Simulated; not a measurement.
# CsB5: a trial structure relaxed

Where does this trial cell of CsB5 go when cell and atoms are let free?

Computed with an electronic-structure code (DFT PBE, scalar-relativistic, plane waves, PAW, unless a step's input says otherwise).

## Step 1: The system as given

The structure is hexagonal, space group P6/mmm (No. 191). The conventional cell has a = 5.191 Å, b = 5.191 Å, c = 4.251 Å, α = 90.00°, β = 90.00°, γ = 120.00°. Cs (site symmetry 6/mmm) is surrounded by 18 B at 3.00 to 3.35 Å. B (site symmetry mmm) is surrounded by 8 B at 2.60 Å and 4 Cs at 3.35 Å. B (site symmetry -6m2) has 9 B at 2.60 to 3.00 Å and 3 Cs at 3.00 Å as nearest neighbours.

Structure file:

```xyz
6
Lattice="5.1905 0.0000 0.0000 -2.5953 4.4951 0.0000 0.0000 0.0000 4.2513" Properties=species:S:1:pos:R:3 pbc="T T T"
Cs    0.0000    0.0000    0.0000
B     2.5953    0.0000    2.1256
B     1.2976    2.2476    2.1256
B    -1.2976    2.2476    2.1256
B     0.0000    2.9967    0.0000
B     2.5953    1.4984    0.0000
```

Recipe of the guess: species swapped into a database cell of YbNi5 (P6/mmm, No. 191), with Cs on the Yb sites and B on the Ni sites. Lengths come from tabulated atomic sizes and are only a guess.

## Step 2: A first look at the guess

Input file input.yaml:

```yaml
crystal:
  lattice:
    - [5.19050763, 0.0, 0.0]
    - [-2.59525381, 4.49511146, 0.0]
    - [0.0, 0.0, 4.25126209]
  atoms:
    - { symbol: Cs, position: [0.0, 0.0, 0.0] }
    - { symbol: B, position: [0.5, 0.0, 0.5] }
    - { symbol: B, position: [0.5, 0.5, 0.5] }
    - { symbol: B, position: [0.0, 0.5, 0.5] }
    - { symbol: B, position: [0.33333333, 0.66666667, 0.0] }
    - { symbol: B, position: [0.66666667, 0.33333333, 0.0] }
basis:
  ecutwfc: 420
kpoints:
  mp_grid: { grid: [6, 6, 4] }
hamiltonian:
  xc: pbe
scf:
  occupations: { method: gaussian, width: 0.1 }
  lower_state_search: "off"
output:
  forces: true
  stress: true
  eigenvalues: true
```

On the command line:

```bash
> dft run input.yaml --threads 1 --pin off --max-ram 2048MiB --backend cpu --events-out ev --progress --plain --runs-dir out
```

Output, shortened:

```text
Warning: RAYON_NUM_THREADS=1 ignored (pool sized by the plan → 1); use --threads N
[...]
Pseudopotentials: kind: paw
Pseudopotential: Cs, paw, valence charge 9, recommended cutoff 420 eV (normal), Cs.paw
Pseudopotential: B, paw, valence charge 3, recommended cutoff 420 eV (normal), B.paw
Functional definition: PBE
[...]
Crystal: 6 atoms, lattice volume = 99.190 Å³
Basis set: ecut = 420 eV, 1929 PW (Γ), exchange–correlation on 72×72×60 points (8 copies of the dense FFT grid, shifted against one another)
Bands: 18, of which v1, the nominal top of the filled ones, is band 12 counted from 1 (11 counted from 0)
Symmetry: 24 space group operations
Space group: P6/mmm (ITA 191), of the structure as read, at distance tolerance 4.6e-5 Å
[...]
--- Forces (eV/Å), atoms counted from 1 ---
  atom   1  Cs    -0.00000000     0.00000000     0.00000000
  atom   2  B      0.00000000    -0.00000000     0.00000000
  atom   3  B     -0.00000000     0.00000000     0.00000000
  atom   4  B      0.00000000    -0.00000000     0.00000000
  atom   5  B      0.00000000    -0.00000000    -0.00000000
  atom   6  B     -0.00000000     0.00000000     0.00000000
[...]
--- Stress (GPa, compression-positive) ---
       -9.625296      -0.000000      -0.000000
        0.000000      -9.625296      -0.000000
       -0.000000      -0.000000     -24.396820
  P = ⅓ Tr σ = -14.5491 GPa (-145.491 kbar)
--- Band table (eV; the first three rows and the last of 21) ---
  k-point 0: bands = ["-14.9295", "-3.7044", "-2.2993", "-2.2993", "-1.7107", "0.3343", "1.3743", "1.3743", "2.6058", "3.2936", "5.4034", "5.4034", "6.2710", "7.2731", "7.4081", "7.4081", "7.8503", "7.8503"]
[...]
```

It took 2 s on 1 thread of Arm Neoverse V2, shared host; peak memory 0.34 GiB.

From the probe: pressure -14.5 GPa, largest force 0.00 eV/Å, gap on this mesh none (metal). A cheap, loose relaxation comes first.

## Step 3: A loose first relaxation

Changes to input.yaml since step 2:

```diff
@@ -25 +25,6 @@
   eigenvalues: true
+relax:
+  adjacent_minimum: "off"
+  f_tol: 0.04
+  max_steps: 70
+  cell: { stress_tol: 0.4 }
```

On the command line:

```bash
> dft run input.yaml --threads 1 --pin off --max-ram 2048MiB --backend cpu --events-out ev --progress --plain --runs-dir out
```

Output:

```text
Warning: RAYON_NUM_THREADS=1 ignored (pool sized by the plan → 1); use --threads N
Engine: dft, aarch64-unknown-linux-gnu
[... 4 set-up lines as earlier in the session ...]
  parameter kappa = 0.804
  parameter beta = 0.06672455060314922
  exchange = pbe_x(kappa = kappa, mu = beta*pi^2/3)
  correlation = pbe_c(beta = beta)
Crystal: 6 atoms, lattice volume = 99.190 Å³
Basis set: ecut = 420 eV, 1929 PW (Γ), exchange–correlation on 72×72×60 points (8 copies of the dense FFT grid, shifted against one another)
Bands: 18, of which v1, the nominal top of the filled ones, is band 12 counted from 1 (11 counted from 0)
[... 2 set-up lines as earlier in the session ...]
k-points: 21 of 144
Non-local potential: Cs, projectors of the file, l = 0: 3, l = 1: 2, l = 2: 2, l = 3: 2
Non-local potential: B, projectors of the file, l = 0: 2, l = 1: 2, l = 2: 1
PAW form: soft (Blöchl's): semilocal exchange-correlation on the pseudo side does not see the compensation charge
PAW one-centre angular grid: Cs, 194 points (default); XC on 64 Gauss nodes
PAW one-centre angular grid: B, 110 points (default); XC on 64 Gauss nodes
Initial density: superposition of atomic densities (neutral atoms: chi_scale 0, normalization atom), corrected by the library's trained network
Initial wavefunctions: pseudopotential atomic-orbital guess
Functional: x = pbe(κ = 0.804, μ = 0.2195149727645171), c = pbe(β = 0.06672455060314922)
SCF iter   1: F=—  HF=-6434.733203 eV  |F-HF|=—  |Δ(HF+E_count)|=         —  Δρ=2.32e-3  dr2=8.36e-3  ethr=1.77e-3  ⟨swp⟩=5.7  Hψ=1919  notcnv=0
preconditioner: auto → Kerker (q_TF=auto, 2.154 Å⁻¹)  [metal: Δε(μ)=0.011 eV  Ē_g=6.833 eV  σ=0.100 eV  W_gap=0.06  n_scr=20 (ndim 8)  ℏωp=17.5 eV  f_vac=0.000  D(μ)=6.57/eV (n_scr^D=70)]
SCF iter   2: F=—  HF=-6434.731882 eV  |F-HF|=—  |Δ(HF+E_count)|=   1.32e-3  Δρ=1.38e-3  dr2=3.49e-3  ethr=3.48e-5  ⟨swp⟩=1.8  Hψ=614  notcnv=0  defer=1
SCF iter   3: F=—  HF=-6434.731468 eV  |F-HF|=—  |Δ(HF+E_count)|=   4.15e-4  Δρ=3.26e-4  dr2=2.10e-4  ethr=1.45e-5  ⟨swp⟩=2.5  Hψ=599  notcnv=0  defer=1
SCF iter   4: F=—  HF=-6434.731440 eV  |F-HF|=—  |Δ(HF+E_count)|=   2.81e-5  Δρ=1.59e-4  dr2=4.17e-5  ethr=8.76e-7  ⟨swp⟩=2.4  Hψ=520  notcnv=0  defer=1
SCF iter   5: F=—  HF=-6434.731470 eV  |F-HF|=—  |Δ(HF+E_count)|=   3.07e-5  Δρ=4.19e-5  dr2=2.23e-6  ethr=1.74e-7  ⟨swp⟩=2.8  Hψ=629  notcnv=0  defer=1
SCF iter   6: F=—  HF=-6434.731471 eV  |F-HF|=—  |Δ(HF+E_count)|=   6.99e-7  Δρ=9.79e-6  dr2=1.76e-7  ethr=9.27e-9  ⟨swp⟩=2.0  Hψ=572  notcnv=0  defer=1
SCF iter   7: F=-6434.731471 eV  HF=-6434.731471 eV  |F-HF|=3.66e-9  |Δ(HF+E_count)|=   9.18e-8  Δρ=2.45e-6  dr2=9.45e-9  ethr=4.17e-10  ⟨swp⟩=6.7  Hψ=1664  notcnv=0
SCF 1 converged in 7 iterations: F = -6434.731471 eV  dr2 = 9.45e-9
relax step   1: F+E_penalty+E_count = -6434.73147110 eV  Δ(F+E_penalty+E_count) = +0.000e0 eV  max|allowed force component| = 5.089e-17 eV/Å  Δτ_max = 0.0000 Å  P = -14.549 GPa  Ω = 99.190 Å³  (7 SCF iters, dr2 threshold 1.00e-7 eV, accepted)
Crystal: 6 atoms, lattice volume = 90.860 Å³
Basis set: ecut = 420 eV, 1783 PW (Γ), exchange–correlation on 72×72×60 points (8 copies of the dense FFT grid, shifted against one another)
Initial density: handed on by an earlier stage of this run
Initial wavefunctions: those handed on with the density
iter 1 solved again at ethr=4.49e-5 eV; its pass at ethr=3.10e-3 eV (dr2=1.08e-2 eV) is discarded
SCF iter   1: F=—  HF=-6435.694630 eV  |F-HF|=—  |Δ(HF+E_count)|=         —  Δρ=2.92e-3  dr2=1.11e-2  ethr=4.49e-5  ⟨swp⟩=2.0  Hψ=2564  notcnv=0
preconditioner: auto → Kerker (q_TF=auto, 2.185 Å⁻¹)  [metal: Δε(μ)=0.028 eV  Ē_g=7.110 eV  σ=0.100 eV  W_gap=0.16  n_scr=20 (ndim 8)  ℏωp=18.3 eV  f_vac=0.000  D(μ)=5.33/eV (n_scr^D=58)]
SCF iter   2: F=—  HF=-6435.692915 eV  |F-HF|=—  |Δ(HF+E_count)|=   1.71e-3  Δρ=1.52e-3  dr2=2.31e-3  ethr=4.49e-5  ⟨swp⟩=1.1  Hψ=385  notcnv=0
SCF iter   3: F=—  HF=-6435.692485 eV  |F-HF|=—  |Δ(HF+E_count)|=   4.30e-4  Δρ=4.46e-4  dr2=2.51e-4  ethr=9.63e-6  ⟨swp⟩=1.0  Hψ=378  notcnv=0
SCF iter   4: F=—  HF=-6435.692472 eV  |F-HF|=—  |Δ(HF+E_count)|=   1.35e-5  Δρ=8.77e-5  dr2=6.08e-6  ethr=1.05e-6  ⟨swp⟩=2.3  Hψ=632  notcnv=0
SCF iter   5: F=-6435.692474 eV  HF=-6435.692474 eV  |F-HF|=2.70e-8  |Δ(HF+E_count)|=   2.14e-6  Δρ=1.60e-5  dr2=5.26e-7  ethr=2.50e-9  ⟨swp⟩=5.2  Hψ=1724  notcnv=0
SCF 2 converged in 5 iterations: F = -6435.692474 eV  dr2 = 5.26e-7
relax step   2: F+E_penalty+E_count = -6435.69247385 eV  Δ(F+E_penalty+E_count) = -9.610e-1 eV  max|allowed force component| = 9.021e-17 eV/Å  Δτ_max = 0.0000 Å  P = -14.521 GPa  Ω = 90.860 Å³  energy of the carried Pulay correction = +3.270e-3 eV  (5 SCF iters, dr2 threshold 6.00e-7 eV, accepted)
Crystal: 6 atoms, lattice volume = 83.888 Å³
Basis set: ecut = 420 eV, 1627 PW (Γ), exchange–correlation on 72×72×60 points (8 copies of the dense FFT grid, shifted against one another)
iter 1 solved again at ethr=3.77e-5 eV; its pass at ethr=3.10e-3 eV (dr2=9.05e-3 eV) is discarded
SCF iter   1: F=—  HF=-6436.636108 eV  |F-HF|=—  |Δ(HF+E_count)|=         —  Δρ=3.22e-3  dr2=9.38e-3  ethr=3.77e-5  ⟨swp⟩=2.0  Hψ=2567  notcnv=0
preconditioner: auto → Kerker (q_TF=auto, 2.215 Å⁻¹)  [metal: Δε(μ)=0.015 eV  Ē_g=7.447 eV  σ=0.100 eV  W_gap=0.09  n_scr=20 (ndim 8)  ℏωp=19.0 eV  f_vac=0.000  D(μ)=3.04/eV (n_scr^D=26)]
SCF iter   2: F=—  HF=-6436.634594 eV  |F-HF|=—  |Δ(HF+E_count)|=   1.51e-3  Δρ=1.88e-3  dr2=2.97e-3  ethr=3.77e-5  ⟨swp⟩=1.0  Hψ=378  notcnv=0
SCF iter   3: F=—  HF=-6436.633942 eV  |F-HF|=—  |Δ(HF+E_count)|=   6.52e-4  Δρ=3.58e-4  dr2=1.55e-4  ethr=1.24e-5  ⟨swp⟩=2.0  Hψ=584  notcnv=0
SCF iter   4: F=—  HF=-6436.633941 eV  |F-HF|=—  |Δ(HF+E_count)|=   8.78e-7  Δρ=9.50e-5  dr2=5.98e-6  ethr=6.48e-7  ⟨swp⟩=2.7  Hψ=547  notcnv=0
SCF iter   5: F=-6436.633942 eV  HF=-6436.633942 eV  |F-HF|=2.54e-9  |Δ(HF+E_count)|=   1.19e-6  Δρ=1.57e-5  dr2=2.43e-7  ethr=2.50e-9  ⟨swp⟩=5.3  Hψ=1760  notcnv=0
SCF 3 converged in 5 iterations: F = -6436.633942 eV  dr2 = 2.43e-7
relax step   3: F+E_penalty+E_count = -6436.63394222 eV  Δ(F+E_penalty+E_count) = -9.415e-1 eV  max|allowed force component| = 6.476e-17 eV/Å  Δτ_max = 0.0000 Å  P = -13.622 GPa  Ω = 83.888 Å³  energy of the carried Pulay correction = +6.229e-3 eV  (5 SCF iters, dr2 threshold 6.00e-7 eV, accepted)
[... from here on, the SCF cycles and remarks between the steps are left out ...]
relax step   4: F+E_penalty+E_count = -6437.53434109 eV  Δ(F+E_penalty+E_count) = -9.004e-1 eV  max|allowed force component| = 3.238e-17 eV/Å  Δτ_max = 0.0000 Å  P = -12.331 GPa  Ω = 78.520 Å³  energy of the carried Pulay correction = +8.654e-3 eV  (6 SCF iters, dr2 threshold 6.00e-7 eV, accepted)
relax step   5: F+E_penalty+E_count = -6438.42805350 eV  Δ(F+E_penalty+E_count) = -8.937e-1 eV  max|allowed force component| = 2.544e-17 eV/Å  Δτ_max = 0.0000 Å  P = -10.482 GPa  Ω = 73.876 Å³  energy of the carried Pulay correction = +1.087e-2 eV  (6 SCF iters, dr2 threshold 6.00e-7 eV, accepted)
relax step   6: F+E_penalty+E_count = -6439.29980785 eV  Δ(F+E_penalty+E_count) = -8.718e-1 eV  max|allowed force component| = 3.007e-17 eV/Å  Δτ_max = 0.0000 Å  P = -6.918 GPa  Ω = 69.937 Å³  energy of the carried Pulay correction = +1.283e-2 eV  (6 SCF iters, dr2 threshold 6.00e-7 eV, accepted)
relax step   7: F+E_penalty+E_count = -6439.83297733 eV  Δ(F+E_penalty+E_count) = -5.332e-1 eV  max|allowed force component| = 4.144e-17 eV/Å  Δτ_max = 0.0000 Å  P = -0.049 GPa  Ω = 65.986 Å³  energy of the carried Pulay correction = +1.491e-2 eV  (6 SCF iters, dr2 threshold 6.00e-7 eV, accepted)
relax step   8: F+E_penalty+E_count = -6439.99828421 eV  Δ(F+E_penalty+E_count) = -1.653e-1 eV  max|allowed force component| = 4.221e-17 eV/Å  Δτ_max = 0.0000 Å  P = -2.207 GPa  Ω = 68.776 Å³  energy of the carried Pulay correction = +1.331e-2 eV  (6 SCF iters, dr2 threshold 6.00e-7 eV, accepted)
relax step   9: F+E_penalty+E_count = -6439.45653701 eV  Δ(F+E_penalty+E_count) = +5.417e-1 eV  max|allowed force component| = 7.093e-17 eV/Å  Δτ_max = 0.0000 Å  P = +21.566 GPa  Ω = 58.641 Å³  energy of the carried Pulay correction = +1.904e-2 eV  (6 SCF iters, dr2 threshold 6.00e-7 eV, rejected (line search))
relax step  10: F+E_penalty+E_count = -6440.00941379 eV  Δ(F+E_penalty+E_count) = -1.113e-2 eV  max|allowed force component| = 8.789e-17 eV/Å  Δτ_max = 0.0000 Å  P = -0.337 GPa  Ω = 67.528 Å³  energy of the carried Pulay correction = +1.399e-2 eV  (7 SCF iters, accepted)
relax step  11: F+E_penalty+E_count = -6440.00514622 eV  Δ(F+E_penalty+E_count) = +4.268e-3 eV  max|allowed force component| = 7.247e-17 eV/Å  Δτ_max = 0.0000 Å  P = -0.373 GPa  Ω = 67.528 Å³  stress off target by 4.00e-1 GPa  SCF on the basis re-selected at this cell (its energy is not comparable with the rows above)  (6 SCF iters)
relax step  12: F+E_penalty+E_count = -6440.00563715 eV  Δ(F+E_penalty+E_count) = -4.909e-4 eV  max|allowed force component| = 1.611e-16 eV/Å  Δτ_max = 0.0000 Å  P = -0.009 GPa  Ω = 67.295 Å³  energy of the carried Pulay correction = +1.950e-4 eV  (6 SCF iters, dr2 threshold 4.01e-7 eV, accepted)
iter 1 solved again at ethr=5.63e-7 eV; its pass at ethr=3.10e-3 eV (dr2=1.35e-4 eV) is discarded
SCF iter   1: F=—  HF=-6440.005479 eV  |F-HF|=—  |Δ(HF+E_count)|=         —  Δρ=5.30e-6  dr2=2.27e-9  ethr=5.63e-7  ⟨swp⟩=3.0  Hψ=3113  notcnv=0
eigensolver tolerance schedule: the retry pair's looser diagonalisation over-reported the residual by 59598.95 of it (diagonalisation noise at an unbounded share of the residual, at the tolerance the schedule requests for it); recorded, not acted on — ethr = c·dr2/N_el stays at c = 1.0e-1
preconditioner: auto → none  [insulator: Δε(μ)=0.124 eV  Ē_g=9.919 eV  σ=0.100 eV  W_gap=0.61  n_scr=8 (ndim 8)  ℏωp=22.2 eV  f_vac=0.000  D(μ)=2.96/eV (n_scr^D=32)  ε∞_Penn≈6.0]
SCF iter   2: F=—  HF=-6440.005487 eV  |F-HF|=—  |Δ(HF+E_count)|=   8.15e-6  Δρ=2.79e-6  dr2=7.18e-10  ethr=9.45e-12  ⟨swp⟩=3.2  Hψ=872  notcnv=0
iter 3 did not close the SCF: its close was put off for the readings that it lacked (scf_convergence_deferred on its scf_iter line)
SCF iter   3: F=-6440.005487 eV  HF=-6440.005487 eV  |F-HF|=8.38e-10  |Δ(HF+E_count)|=   4.38e-9  Δρ=1.12e-6  dr2=9.77e-11  ethr=2.99e-12  ⟨swp⟩=2.2  Hψ=597  notcnv=0
iter 4 did not close the SCF: its close was put off for the readings that it lacked (scf_convergence_deferred on its scf_iter line)
SCF iter   4: F=-6440.005487 eV  HF=-6440.005487 eV  |F-HF|=0.00e0  |Δ(HF+E_count)|=  8.64e-10  Δρ=9.51e-8  dr2=2.88e-12  ethr=1.00e-12  ⟨swp⟩=2.0  Hψ=604  notcnv=0
iter 5 did not close the SCF: its close was put off for the readings that it lacked (scf_convergence_deferred on its scf_iter line)
SCF iter   5: F=-6440.005487 eV  HF=-6440.005487 eV  |F-HF|=9.09e-13  |Δ(HF+E_count)|=    0.00e0  Δρ=4.55e-8  dr2=7.39e-13  ethr=1.00e-12  ⟨swp⟩=1.0  Hψ=378  notcnv=0
iter 6 did not close the SCF: its close was put off for the readings that it lacked (scf_convergence_deferred on its scf_iter line)
SCF iter   6: F=-6440.005487 eV  HF=-6440.005487 eV  |F-HF|=9.09e-13  |Δ(HF+E_count)|=  2.73e-12  Δρ=2.09e-8  dr2=1.33e-13  ethr=1.00e-12  ⟨swp⟩=1.0  Hψ=378  notcnv=0
SCF iter   7: F=-6440.005487 eV  HF=-6440.005487 eV  |F-HF|=1.82e-12  |Δ(HF+E_count)|=  4.55e-12  Δρ=9.40e-9  dr2=2.51e-14  ethr=1.00e-12  ⟨swp⟩=1.2  Hψ=844  notcnv=0
SCF 13 converged in 7 iterations: F = -6440.005487 eV  dr2 = 2.51e-14
relax step  13: F+E_penalty+E_count = -6440.00548734 eV  Δ(F+E_penalty+E_count) = +1.498e-4 eV  max|allowed force component| = 1.033e-16 eV/Å  Δτ_max = 0.0000 Å  P = -0.012 GPa  Ω = 67.295 Å³  stress off target by 1.83e-2 GPa  SCF on the basis re-selected at this cell (its energy is not comparable with the rows above)  (7 SCF iters)
basis re-selected at this cell: Δ(F+E_penalty+E_count) = +1.498e-4 eV, ΔP = -0.003 GPa vs the last step (what re-selecting the basis moved, of the pressure what is left beyond the Pulay correction that the steps carried, after the strain that the cell walked since its last selection, with what the two solves' SCF thresholds leave and, on support functions, any second-order correction that the steps lacked; it is no measure of the basis error at this ecutwfc). This SCF's stress stands 1.83e-2 GPa from its target on what of the cell is left free (relax.cell.stress_tol is 4.00e-1 GPa) and its largest allowed force component is 1.03e-16 eV/Å (relax.f_tol is 4.00e-2 eV/Å): within both
SCF converged after 7 iterations
Free energy (F): -6440.005487 eV
Harris-Foulkes:  -6440.005487 eV  (|F-HF|=1.82e-12)
Internal energy: -6439.990701 eV  (E = F + TS)
E sigma→0 (E₀):  -6439.998094 eV
Entropy (-TS):   -0.014786 eV (-2.464 meV/atom)
Fermi energy:    10.268911 eV
--- Per-component energies (eV) ---
  E_band       = 73.945558
  E_kinetic    = 359.855860
  E_local      = -117.715181  (includes V_loc(G=0)·N_el)
  E_nonlocal   = 93.960259
  E_hartree    = 40.638610
  E_xc         = -329.572081
  E_vxc        = -310.631166  (∫ρ·V_xc dr)
  E_paw        = -5458.509474  (= ΣΔE_a)
  E_vpaw       = -32.801423  (= ΣTr[D̂ρ^β])
  E_aug_tail   = -0.000011  (compensation charges beyond the density's cutoff)
  E_ewald      = -1028.648683
  E_smearing   = -0.014786  (= −TS)
  E_closure    = 0.000000  (closes the sum)
  Σ components = -6440.005487   (vs F -6440.005487, Δ=0.00e0)
--- Forces (eV/Å), atoms counted from 1 ---
  atom   1  Cs     0.00000000     0.00000000     0.00000000
  atom   2  B      0.00000000     0.00000000     0.00000000
  atom   3  B     -0.00000000     0.00000000     0.00000000
  atom   4  B     -0.00000000     0.00000000     0.00000000
  atom   5  B     -0.00000000    -0.00000000    -0.00000000
  atom   6  B      0.00000000     0.00000000     0.00000000
  max |Σ_I F_I| component: 1.85e-17 eV/Å
--- Stress (GPa, compression-positive) ---
       -0.009380       0.000000      -0.000000
        0.000000      -0.009380      -0.000000
       -0.000000      -0.000000      -0.018304
  P = ⅓ Tr σ = -0.0124 GPa (-0.124 kbar)
--- Band table (eV; the first three rows and the last of 21) ---
  k-point 0: bands = ["-11.9333", "-1.8923", "0.3186", "0.3186", "1.5857", "2.8152", "2.8152", "6.0175", "9.1452", "9.1452", "10.0129", "13.9045", "14.0649", "14.1832", "14.3155", "14.3155", "14.6233", "14.6233"]
  k-point 1: bands = ["-11.1285", "-1.1083", "1.2046", "1.2046", "1.6077", "2.4417", "3.7130", "3.7130", "6.3779", "9.2757", "9.2757", "10.1931", "10.9104", "10.9104", "12.8568", "12.8568", "14.6719", "16.9947"]
  k-point 2: bands = ["-9.9824", "-2.0791", "1.9965", "2.0723", "2.5721", "2.5721", "4.0995", "5.7439", "5.7439", "6.8968", "7.3328", "7.3328", "7.7988", "7.7988", "13.3390", "13.3390", "15.4623", "15.6893"]
  k-point 20: bands = ["-9.9420", "-1.7302", "1.0751", "1.0751", "2.0069", "2.0069", "5.2627", "5.2627", "5.9242", "7.2464", "8.7673", "8.7673", "10.8271", "10.8271", "12.4277", "13.1801", "13.3895", "13.3895"]
--- Relaxed structure (11 steps of the walk, 10 accepted, 2 SCFs on fresh bases) ---
  F+E_penalty+E_count = -6440.00548734 eV   max|allowed force component| = 1.033e-16 eV/Å   (the final SCF, on the basis selected at the relaxed cell)
  cell:  # Å, volume = 67.2947 Å³
    - [5.23257258422643, -2.9101463503627634e-9, 1.732365825636883e-26]
    - [-2.616286289592955, 4.531540786541151, -2.6975570609631226e-17]
    - [2.911084599107642e-34, -2.551220845010841e-17, 2.8380477045839654]
  atoms:
    - { symbol: Cs, position: [1.636022024019266e-35, -1.4663576092127873e-34, -5.035152308963821e-36] }
    - { symbol: B, position: [0.49999999999999994, 2.1716315740818052e-26, 0.5] }
    - { symbol: B, position: [0.5, 0.5, 0.5] }
    - { symbol: B, position: [-2.6348095818167045e-17, 0.49999999999999994, 0.5] }
    - { symbol: B, position: [0.3333333333333333, 0.6666666666666664, -7.703719777548943e-34] }
    - { symbol: B, position: [0.6666666666666666, 0.33333333333333326, -1.1555579666323415e-33] }
```

Wall time 26 s (1 thread of Arm Neoverse V2, shared host); peak memory 0.36 GiB.

Relaxation path:

```csv
step,E - E(step 1) (eV/cell),largest force component (eV/Å),pressure (GPa),volume (Å³)
1,0.0000,0.0000,-14.55,99.19
2,-0.9610,0.0000,-14.52,90.86
3,-1.9025,0.0000,-13.62,83.89
4,-2.8029,0.0000,-12.33,78.52
5,-3.6966,0.0000,-10.48,73.88
6,-4.5683,0.0000,-6.92,69.94
7,-5.1015,0.0000,-0.05,65.99
8,-5.2668,0.0000,-2.21,68.78
9,-4.7251,0.0000,21.57,58.64
10,-5.2779,0.0000,-0.34,67.53
11,-5.2737,0.0000,-0.37,67.53
12,-5.2742,0.0000,-0.01,67.29
13,-5.2740,0.0000,-0.01,67.29
```

Step 1 is the start. Steps 11, 13 each repeat the geometry before them on a plane-wave basis chosen anew, so the energy can jump there without any move. Step 9 was tried and not accepted.

|  | before | after | change |
| --- | --- | --- | --- |
| a (Å) | 5.191 | 5.233 | +0.8 % |
| b (Å) | 5.191 | 5.233 | +0.8 % |
| c (Å) | 4.251 | 2.838 | -33.2 % |
| volume (Å³/atom) | 16.53 | 11.22 | -32.2 % |
| shortest distance (Å) | 2.595 | 2.073 | -20.1 % |
| space group (0.01 Å) | P6/mmm | P6/mmm | same |

Forces and stress were held to the start's 24 operations: a distortion of lower symmetry was not tested.

(Part 1 of 3 ends here.)
